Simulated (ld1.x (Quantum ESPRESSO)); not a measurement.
# A TM potential for Ra, from input to tests

Aim: build the potential from the settings below, then test how well it stands in for the atom: other configurations, scattering, ghost states and the plane-wave cutoff that it needs.

Program: ld1.x (Quantum ESPRESSO) 7.5. Reference atom: PBE, scalar-relativistic, spherical and spin-unpolarised. All values are calculated.

## 1. The design

Typed settings, in words:

| Item | Value |
| --- | --- |
| element | radium (Ra, Z = 88) |
| type | norm-conserving Troullier–Martins (Kleinman–Bylander form) |
| frozen core | [Rn] |
| valence charge | 2 |
| reference configuration | 6d0 7s1 7p1 |
| partial waves | 7s (bound): rc 4.20 bohr; 7p (bound): rc 3.90 bohr; 6d (bound, empty): rc 3.25 bohr |
| local potential | the d channel |
| core correction | not asked for |

The outer shells as boxes (Hund's rule for the drawing; the calculation is spin-unpolarised):

```
[Rn] core
6d [  ][  ][  ][  ][  ]
7s [↑ ]
7p [↑ ][  ][  ]
```

An earlier all-electron run gives the scale for the radii.

All-electron outer shells of the reference configuration (PBE, scalar-relativistic, ld1.x):

```tsv
shell	level (eV)	outermost node (bohr)	outermost maximum (bohr)
6s	-36.36	0.86	1.53
6p	-17.92	0.98	1.84
7s	-4.02	1.99	4.00
6d	-2.20	1.22	2.89
7p	-1.61	2.54	5.67
```

## 2. Generation

The input, Ra.in:

```
 &input
   title='Ra', zed=88., rel=1, dft='PBE', iswitch=3,
   config='[Rn] 6d0 7s1 7p1',
   nld=3, rlderiv=4.55, eminld=-2.0, emaxld=5.0, deld=0.02
 /
 &inputp
   pseudotype=2, tm=.true., lloc=2,
   nlcc=.false.,
   file_pseudopw='Ra.UPF', file_wfcaegen='ae.wfc', file_wfcncgen='nc.wfc', file_beta='beta', file_chi='chi'
 /
3
7S  1  0   1.00   0.00  4.20  4.20  0.0
7P  2  1   1.00   0.00  3.90  3.90  0.0
6D  3  2   0.00   0.00  3.25  3.25  0.0
 &test
   configts(1)='6d0 7s1 7p1'
 /
```

On the command line:

```console
$ ld1.x < Ra.in > Ra.out
```

What the program wrote to Ra.out (without the banner and most projector matrices):

```text
     Program LD1 v.7.5
     --------------------------- All-electron run ----------------------------

     Ra
     scalar relativistic calculation

     atomic number is 88.00
     dft =PBE   lsd =0 sic =0 latt =0  beta=0.20 tr2=1.0E-14
     Exchange-correlation= PBE
                           (   1   4   3   4   0   0   0)
     mesh =1287 r(mesh) =  99.25211 a.u. xmin = -7.00 dx = 0.01250
     1 Ry =  13.60569312 eV, c = 137.03599908

     n l     nl                  e(Ry)          e(Ha)          e(eV)
     1 0     1S 1( 2.00)     -7661.9038     -3830.9519   -104245.5113
     2 0     2S 1( 2.00)     -1408.1486      -704.0743    -19158.8371
     2 1     2P 1( 6.00)     -1185.8749      -592.9375    -16134.6505
     3 0     3S 1( 2.00)      -349.3746      -174.6873     -4753.4836
     3 1     3P 1( 6.00)      -286.9633      -143.4817     -3904.3352
     4 0     4S 1( 2.00)       -85.7959       -42.8980     -1167.3132
     4 1     4P 1( 6.00)       -65.3857       -32.6929      -889.6181
     3 2     3D 1(10.00)      -229.2522      -114.6261     -3119.1348
     5 0     5S 1( 2.00)       -17.9234        -8.9617      -243.8603
     5 1     5P 1( 6.00)       -11.8350        -5.9175      -161.0240
     4 2     4D 1(10.00)       -43.6375       -21.8187      -593.7184
     6 0     6S 1( 2.00)        -2.6721        -1.3360       -36.3555
     5 2     5D 1(10.00)        -5.1891        -2.5946       -70.6015
     4 3     4F 1(14.00)       -20.1323       -10.0662      -273.9144
     6 1     6P 1( 6.00)        -1.3171        -0.6586       -17.9201
     6 2     6D 1( 0.00)        -0.1618        -0.0809        -2.2014
     7 0     7S 1( 1.00)        -0.2954        -0.1477        -4.0195
     7 1     7P 1( 1.00)        -0.1185        -0.0593        -1.6127

     final scf error:  7.2E-15 reached in  35 iterations

     Etot =  -49948.457626 Ry,  -24974.228813 Ha, -679583.386430 eV

     Ekin =   57794.458866 Ry,   28897.229433 Ha,  786333.671535 eV
     Encl = -125665.702999 Ry,  -62832.851499 Ha,-1709768.991085 eV
     Eh   =   18795.234726 Ry,    9397.617363 Ha,  255722.195854 eV
     Exc  =    -872.448219 Ry,    -436.224110 Ha,  -11870.262735 eV

     normalization and overlap integrals

     s(1S/1S) =  1.000000  <r> =   0.0145  <r2> =    0.0003  r(max) =   0.0087
     s(2S/2S) =  1.000000  <r> =   0.0612  <r2> =    0.0044  r(max) =   0.0516
     s(2P/2P) =  1.000000  <r> =   0.0564  <r2> =    0.0039  r(max) =   0.0438
     s(3S/3S) =  1.000000  <r> =   0.1578  <r2> =    0.0285  r(max) =   0.1455
     s(3P/3P) =  1.000000  <r> =   0.1611  <r2> =    0.0301  r(max) =   0.1474
     s(4S/4S) =  1.000000  <r> =   0.3438  <r2> =    0.1333  r(max) =   0.3239
     s(4P/4P) =  1.000000  <r> =   0.3687  <r2> =    0.1543  r(max) =   0.3448
     s(3D/3D) =  1.000000  <r> =   0.1463  <r2> =    0.0250  r(max) =   0.1207
     s(5S/5S) =  1.000000  <r> =   0.7314  <r2> =    0.5980  r(max) =   0.6857
     s(5P/5P) =  1.000000  <r> =   0.8255  <r2> =    0.7652  r(max) =   0.7673
     s(4D/4D) =  1.000000  <r> =   0.3842  <r2> =    0.1700  r(max) =   0.3491
     s(6S/6S) =  1.000000  <r> =   1.6727  <r2> =    3.1289  r(max) =   1.5260
     s(5D/5D) =  1.000000  <r> =   0.9957  <r2> =    1.1295  r(max) =   0.8804
     s(4F/4F) =  1.000000  <r> =   0.3877  <r2> =    0.1772  r(max) =   0.3081
     s(6P/6P) =  1.000000  <r> =   2.0850  <r2> =    4.9025  r(max) =   1.8407
     s(6D/6D) =  1.000000  <r> =   4.0066  <r2> =   19.3086  r(max) =   2.8868
     s(7S/7S) =  1.000000  <r> =   4.6436  <r2> =   24.3361  r(max) =   3.9955
     s(7P/7P) =  1.000000  <r> =   6.5774  <r2> =   48.8976  r(max) =   5.6699

     ------------------------ End of All-electron run ------------------------

     --------------------- Generating NC pseudopotential ---------------------

      Generating local pot.: lloc=2, matching radius rcloc =   3.2500

      Wfc   7S  rcut= 4.148  Using Troullier-Martins method

      Wfc   7P  rcut= 3.946  Using Troullier-Martins method

     ------------------- End of pseudopotential generation -------------------

     [... the all-electron block is printed once more ...]


     Computing logarithmic derivative in   4.55594
     Computing logarithmic derivative in   4.55594
     Computing the partial wave expansion
     R is outside the sphere for l=    0 j= 0.00
     R is outside the sphere for l=    1 j= 0.00
       no projector for channel:   2

     ---------------------- Testing the pseudopotential ----------------------

     Ra
     scalar relativistic calculation

     atomic number is 88.00   valence charge is  2.00
     dft =PBE   lsd =0 sic =0 latt =0  beta=0.20 tr2=1.0E-14
     mesh =1287 r(mesh) =  99.25211 xmin = -7.00 dx = 0.01250

     n l     nl             e AE (Ry)        e PS (Ry)    De AE-PS (Ry)
     3 2     6D   1( 0.00)       -0.16180       -0.16180       -0.00000
     1 0     7S   1( 1.00)       -0.29543       -0.29543        0.00000
     2 1     7P   1( 1.00)       -0.11853       -0.11853       -0.00000

     eps = 6.5E-15  iter = 15

     Etot =  -49948.457626 Ry,  -24974.228813 Ha, -679583.386430 eV
     Etotps =    -0.946090 Ry,      -0.473045 Ha,     -12.872204 eV

     Ekin =       0.291309 Ry,       0.145655 Ha,       3.963464 eV
     Encl =      -1.776033 Ry,      -0.888016 Ha,     -24.164154 eV
     Ehrt =       0.643222 Ry,       0.321611 Ha,       8.751484 eV
     Ecxc =      -0.379246 Ry,      -0.189623 Ha,      -5.159910 eV
     Epseu=       0.274658 Ry,       0.137329 Ha,       3.736913 eV

     ---------------------- End of pseudopotential test ----------------------
```

Wall time 3.1 s (1 thread, shared host). (Generation and the later configuration tests together.)

Partial waves on a coarse radial grid (AE all-electron, PS pseudo):

```csv
r (bohr),7p AE,7p PS,6d AE,6d PS
0.210,-0.0345,0.0059,0.0790,0.0011
0.420,0.0019,0.0224,0.0361,0.0088
0.630,0.1108,0.0458,-0.1823,0.0283
0.840,0.0606,0.0713,-0.2158,0.0630
1.050,-0.0474,0.0938,-0.1166,0.1132
1.260,-0.1359,0.1099,0.0271,0.1765
1.470,-0.1823,0.1186,0.1675,0.2478
1.680,-0.1886,0.1212,0.2858,0.3204
1.890,-0.1647,0.1205,0.3771,0.3875
2.100,-0.1210,0.1195,0.4428,0.4435
2.310,-0.0660,0.1208,0.4866,0.4852
2.520,-0.0061,0.1267,0.5128,0.5118
2.730,0.0542,0.1389,0.5253,0.5250
2.940,0.1123,0.1587,0.5278,0.5278
3.150,0.1663,0.1866,0.5229,0.5229
3.360,0.2155,0.2216,0.5129,0.5129
3.570,0.2594,0.2604,0.4993,0.4993
3.780,0.2981,0.2982,0.4835,0.4835
3.990,0.3318,0.3318,0.4663,0.4663
4.200,0.3607,0.3607,0.4484,0.4484
4.410,0.3849,0.3849,0.4301,0.4301
4.620,0.4047,0.4047,0.4116,0.4116
4.830,0.4203,0.4203,0.3929,0.3929
5.040,0.4319,0.4319,0.3742,0.3742
5.250,0.4397,0.4397,0.3557,0.3557
5.460,0.4442,0.4442,0.3373,0.3373
```

(Continued in part 2 of 2.)
